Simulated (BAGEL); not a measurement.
# C3H11AlO (SMILES C[Al-](C)(C)[OH2+]) at RI-MP2/6-31G(d) (density fitting with cc-pvqz-jkfit, spherical functions)

Aim: the energy change on altering one bond length of C3H11AlO at RI-MP2/6-31G* (density fitting with cc-pvqz-jkfit, spherical functions), from 2 runs. 

The calculation is run with BAGEL 1.2.2.

3 further runs of the same task are left out: 1 that didn't finish, 2 set aside as unsound or not needed.

**1. The system as given**

C3H11AlO has 16 atoms, charge 0, and is taken as a singlet. SMILES: `C[Al-](C)(C)[OH2+]`. The shape is that of a PBE0-D4/def2-TZVP optimisation. This is one conformer, not always the lowest.

Bond lengths: C1–Al2 1.979 Å, Al2–C3 1.979 Å, Al2–C4 1.966 Å, Al2–O5 2.056 Å, C1–H6 1.097 Å, C1–H7 1.096 Å, C1–H8 1.097 Å, C3–H9 1.097 Å, C3–H10 1.097 Å, C3–H11 1.096 Å, C4–H12 1.095 Å, C4–H13 1.096 Å, C4–H14 1.095 Å, O5–H15 0.964 Å, O5–H16 0.964 Å. Some angles: C1–Al2–C3 117.8°, C1–Al2–C4 117.9°, C1–Al2–O5 96.3°, C3–Al2–C4 118.0°, C3–Al2–O5 96.3°, C4–Al2–O5 102.6°, Al2–C1–H6 113.5°, Al2–C1–H7 110.5°, Al2–C1–H8 113.0°, Al2–C3–H9 113.0°.

**2. A single-point energy at RI-MP2/6-31G(d) (density fitting with cc-pvqz-jkfit, spherical functions)**

File calc.json:

```json
{ "bagel": [

{
  "title": "molecule",
  "basis": "6-31gs.json",
  "df_basis": "cc-pvqz-jkfit",
  "angstrom": true,
  "geometry": [
    { "atom": "C", "xyz": [   -0.637980,    0.723110,   -1.712710 ] },
    { "atom": "Al", "xyz": [    0.085580,   -0.140530,   -0.085580 ] },
    { "atom": "C", "xyz": [    1.698930,    0.654370,    0.740480 ] },
    { "atom": "C", "xyz": [   -0.210750,   -2.071140,    0.142530 ] },
    { "atom": "O", "xyz": [   -1.268240,    0.678630,    1.227590 ] },
    { "atom": "H", "xyz": [   -0.585750,    1.818080,   -1.686750 ] },
    { "atom": "H", "xyz": [   -0.069050,    0.414640,   -2.597260 ] },
    { "atom": "H", "xyz": [   -1.679210,    0.445600,   -1.917720 ] },
    { "atom": "H", "xyz": [    1.843550,    0.343900,    1.782560 ] },
    { "atom": "H", "xyz": [    1.707300,    1.750610,    0.717030 ] },
    { "atom": "H", "xyz": [    2.601530,    0.334090,    0.207600 ] },
    { "atom": "H", "xyz": [   -0.016600,   -2.405220,    1.167190 ] },
    { "atom": "H", "xyz": [    0.454110,   -2.651670,   -0.507280 ] },
    { "atom": "H", "xyz": [   -1.233710,   -2.369370,   -0.110180 ] },
    { "atom": "H", "xyz": [   -0.808840,    1.221910,    1.877580 ] },
    { "atom": "H", "xyz": [   -1.880870,    1.252980,    0.754900 ] }
  ]
},
{ "title": "hf" },
{ "title": "mp2", "ncore": 9 }

]}
```

The basis set 6-31G* is read from a file made from the Basis Set Exchange's data (not shown).

Command:

```bash
$ BAGEL_NUM_THREADS=1 BAGEL calc.json > calc.out
```

The log of the run:

```text
* using 1 threads per process

  ===============================================================
  ===============================================================

  *** Geometry ***

  { "atom" : "C", "xyz" : [     -1.205607,      1.366480,     -3.236553 ] },
  { "atom" : "Al", "xyz" : [      0.161723,     -0.265563,     -0.161723 ] },
  { "atom" : "C", "xyz" : [      3.210512,      1.236580,      1.399304 ] },
  { "atom" : "C", "xyz" : [     -0.398260,     -3.913887,      0.269343 ] },
  { "atom" : "O", "xyz" : [     -2.396626,      1.282425,      2.319809 ] },
  { "atom" : "H", "xyz" : [     -1.106907,      3.435673,     -3.187496 ] },
  { "atom" : "H", "xyz" : [     -0.130486,      0.783556,     -4.908110 ] },
  { "atom" : "H", "xyz" : [     -3.173247,      0.842062,     -3.623966 ] },
  { "atom" : "H", "xyz" : [      3.483805,      0.649877,      3.368550 ] },
  { "atom" : "H", "xyz" : [      3.226329,      3.308173,      1.354990 ] },
  { "atom" : "H", "xyz" : [      4.916179,      0.631339,      0.392307 ] },
  { "atom" : "H", "xyz" : [     -0.031369,     -4.545207,      2.205669 ] },
  { "atom" : "H", "xyz" : [      0.858144,     -5.010930,     -0.958620 ] },
  { "atom" : "H", "xyz" : [     -2.331374,     -4.477460,     -0.208210 ] },
  { "atom" : "H", "xyz" : [     -1.528486,      2.309075,      3.548112 ] },
  { "atom" : "H", "xyz" : [     -3.554329,      2.367789,      1.426554 ] },

  Number of auxiliary basis functions:     1133

  Since a DF basis is specified, we compute 2- and 3-index integrals:
    o Being stored without compression. Storage requirement is 0.084 GB

  Number of basis functions:       96
  Number of electrons      :       50

    * METHOD: MOLECULE                             1.34

  *** RHF ***

  === Nuclear Repulsion ===
   235.9991772025

      * DIIS with orbital gradients will be used.

  === RHF iteration (6-31gs.json) ===
      0       -436.51960909          0.01907578           0.23
      1       -436.73492844          0.00865488           0.23
      2       -436.78660588          0.00157724           0.23
      3       -436.78855380          0.00047220           0.23
      4       -436.78873377          0.00006493           0.23
      5       -436.78873944          0.00001151           0.23
      6       -436.78873969          0.00000330           0.22
      7       -436.78873970          0.00000067           0.23
      8       -436.78873970          0.00000015           0.23
      9       -436.78873970          0.00000006           0.23
     10       -436.78873970          0.00000002           0.23
     11       -436.78873970          0.00000001           0.25
    * SCF iteration converged.

    * Permanent dipole moment:
           (    0.848520,    -1.182067,    -0.841515) a.u.

    * METHOD: HF                                   3.21

  *** RHF ***

  === Nuclear Repulsion ===
   235.9991772025

      * DIIS with orbital gradients will be used.

  === RHF iteration (6-31gs.json) ===
      0       -436.78873970          0.00000000           0.23
    * SCF iteration converged.

    * Permanent dipole moment:
           (    0.848520,    -1.182067,    -0.841514) a.u.

  === DF-MP2 calculation ===

    * freezing 9 orbitals
    * 3-index integral transformation done
    * assembly done

      MP2 correlation energy:   -0.6367642143      0.16

      MP2 total energy:       -437.4255039186

    * METHOD: MP2                                  0.65

  ===============================================================
```

Wall time 5.7 s (1 thread of Intel Xeon 6975P-C (Granite Rapids), shared host); peak memory 0.3 GiB.

**3. The distorted shape, same level**

File calc.json:

```json
{ "bagel": [

{
  "title": "molecule",
  "basis": "6-31gs.json",
  "df_basis": "cc-pvqz-jkfit",
  "angstrom": true,
  "geometry": [
    { "atom": "C", "xyz": [      -0.434918,       0.600243,      -1.909675 ] },
    { "atom": "Al", "xyz": [       0.288642,      -0.263397,      -0.282545 ] },
    { "atom": "C", "xyz": [       1.901992,       0.531503,       0.543515 ] },
    { "atom": "C", "xyz": [      -0.007688,      -2.194007,      -0.054435 ] },
    { "atom": "O", "xyz": [      -1.268240,       0.678630,       1.227590 ] },
    { "atom": "H", "xyz": [      -0.382688,       1.695213,      -1.883715 ] },
    { "atom": "H", "xyz": [       0.134012,       0.291773,      -2.794225 ] },
    { "atom": "H", "xyz": [      -1.476148,       0.322733,      -2.114685 ] },
    { "atom": "H", "xyz": [       2.046612,       0.221033,       1.585595 ] },
    { "atom": "H", "xyz": [       1.910362,       1.627743,       0.520065 ] },
    { "atom": "H", "xyz": [       2.804592,       0.211223,       0.010635 ] },
    { "atom": "H", "xyz": [       0.186462,      -2.528087,       0.970225 ] },
    { "atom": "H", "xyz": [       0.657172,      -2.774537,      -0.704245 ] },
    { "atom": "H", "xyz": [      -1.030648,      -2.492237,      -0.307145 ] },
    { "atom": "H", "xyz": [      -0.808840,       1.221910,       1.877580 ] },
    { "atom": "H", "xyz": [      -1.880870,       1.252980,       0.754900 ] }
  ]
},

{ "title": "hf" },

{ "title": "mp2", "ncore": 9 }

]}
```

The basis set 6-31G* is read from a file made from the Basis Set Exchange's data (not shown).

Command:

```bash
$ BAGEL_NUM_THREADS=1 BAGEL calc.json > calc.out
```

The log of the run:

```text
* using 1 threads per process

  ===============================================================
  ===============================================================

  *** Geometry ***

  { "atom" : "C", "xyz" : [     -0.821876,      1.134295,     -3.608763 ] },
  { "atom" : "Al", "xyz" : [      0.545454,     -0.497748,     -0.533933 ] },
  { "atom" : "C", "xyz" : [      3.594244,      1.004395,      1.027094 ] },
  { "atom" : "C", "xyz" : [     -0.014528,     -4.146072,     -0.102867 ] },
  { "atom" : "O", "xyz" : [     -2.396626,      1.282425,      2.319809 ] },
  { "atom" : "H", "xyz" : [     -0.723176,      3.203488,     -3.559705 ] },
  { "atom" : "H", "xyz" : [      0.253246,      0.551371,     -5.280320 ] },
  { "atom" : "H", "xyz" : [     -2.789515,      0.609877,     -3.996175 ] },
  { "atom" : "H", "xyz" : [      3.867536,      0.417692,      2.996340 ] },
  { "atom" : "H", "xyz" : [      3.610061,      3.075988,      0.982780 ] },
  { "atom" : "H", "xyz" : [      5.299911,      0.399154,      0.020097 ] },
  { "atom" : "H", "xyz" : [      0.352362,     -4.777392,      1.833460 ] },
  { "atom" : "H", "xyz" : [      1.241875,     -5.243115,     -1.330830 ] },
  { "atom" : "H", "xyz" : [     -1.947642,     -4.709645,     -0.580420 ] },
  { "atom" : "H", "xyz" : [     -1.528486,      2.309075,      3.548112 ] },
  { "atom" : "H", "xyz" : [     -3.554329,      2.367789,      1.426554 ] },

  Number of auxiliary basis functions:     1133

  Since a DF basis is specified, we compute 2- and 3-index integrals:
    o Being stored without compression. Storage requirement is 0.084 GB

  Number of basis functions:       96
  Number of electrons      :       50

    * METHOD: MOLECULE                             1.34

  *** RHF ***

  === Nuclear Repulsion ===
   228.9189770151

      * DIIS with orbital gradients will be used.

  === RHF iteration (6-31gs.json) ===
      0       -436.51374881          0.01916879           0.24
      1       -436.72815800          0.00887375           0.30
      2       -436.78306741          0.00160469           0.22
      3       -436.78508564          0.00048154           0.22
      4       -436.78527770          0.00006380           0.22
      5       -436.78528318          0.00001154           0.22
      6       -436.78528342          0.00000334           0.22
      7       -436.78528344          0.00000075           0.24
      8       -436.78528344          0.00000019           0.21
      9       -436.78528344          0.00000008           0.21
     10       -436.78528344          0.00000003           0.21
     11       -436.78528344          0.00000001           0.21
    * SCF iteration converged.

    * Permanent dipole moment:
           (    0.755417,    -1.121997,    -0.751133) a.u.

    * METHOD: HF                                   3.22

  *** RHF ***

  === Nuclear Repulsion ===
   228.9189770151

      * DIIS with orbital gradients will be used.

  === RHF iteration (6-31gs.json) ===
      0       -436.78528344          0.00000000           0.21
    * SCF iteration converged.

    * Permanent dipole moment:
           (    0.755417,    -1.121997,    -0.751132) a.u.

  === DF-MP2 calculation ===

    * freezing 9 orbitals
    * 3-index integral transformation done
    * assembly done

      MP2 correlation energy:   -0.6360915598      0.14

      MP2 total energy:       -437.4213750015

    * METHOD: MP2                                  0.61

  ===============================================================
```

Wall time 5.7 s (1 thread of Intel Xeon 6975P-C (Granite Rapids), shared host); peak memory 0.29 GiB.

**4. Summary of results**

Level: RI-MP2/6-31G* (density fitting with cc-pvqz-jkfit, spherical functions), 9 core orbitals frozen.

| quantity | value |
| --- | --- |
| first shape: total energy | -437.42550 Eh |
| first shape: correlation energy (9 core orbitals frozen) | -636.8 mEh |
| distorted shape: total energy | -437.42137 Eh |
| distorted shape: correlation energy (9 core orbitals frozen) | -636.1 mEh |
| energy change with the Al2–O5 bond stretched from 2.056 to 2.365 Å | 0.112 eV |

What this shows: With the Al2–O5 bond stretched from 2.056 to 2.365 Å the energy rises by 0.11 eV (2.6 kcal/mol). The first shape isn't relaxed at this level, so the change isn't measured from a minimum.
